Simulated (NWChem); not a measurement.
|  | SMILES | formula | geometry optimised at |
|---|---|---|---|
| A | [O]=[Mo](=[O])([F])[Cl] | MoO2ClF | PBE0/def2-SVP |
| B | [NH2][Ge][O]C | CH5GeNO, singlet | PBE-D3(BJ)/def2-SVP |
| C | CC(C)(C)O | C4H10O | PBE0/def2-SVP |
| D | C([SiH](F)F)#CC | C3H4F2Si | PBE-D3(BJ)/def2-SVP |

### Question
Rank by dipole moment, lowest first, as NWChem gives it at LRC-wPBEh/def2-SVP; def2 core potentials past Kr. Flexible species stand in one conformer each, which need not be the lowest.

### Answer
A (0.97 D), C (1.50 D), B (2.57 D), D (3.60 D)
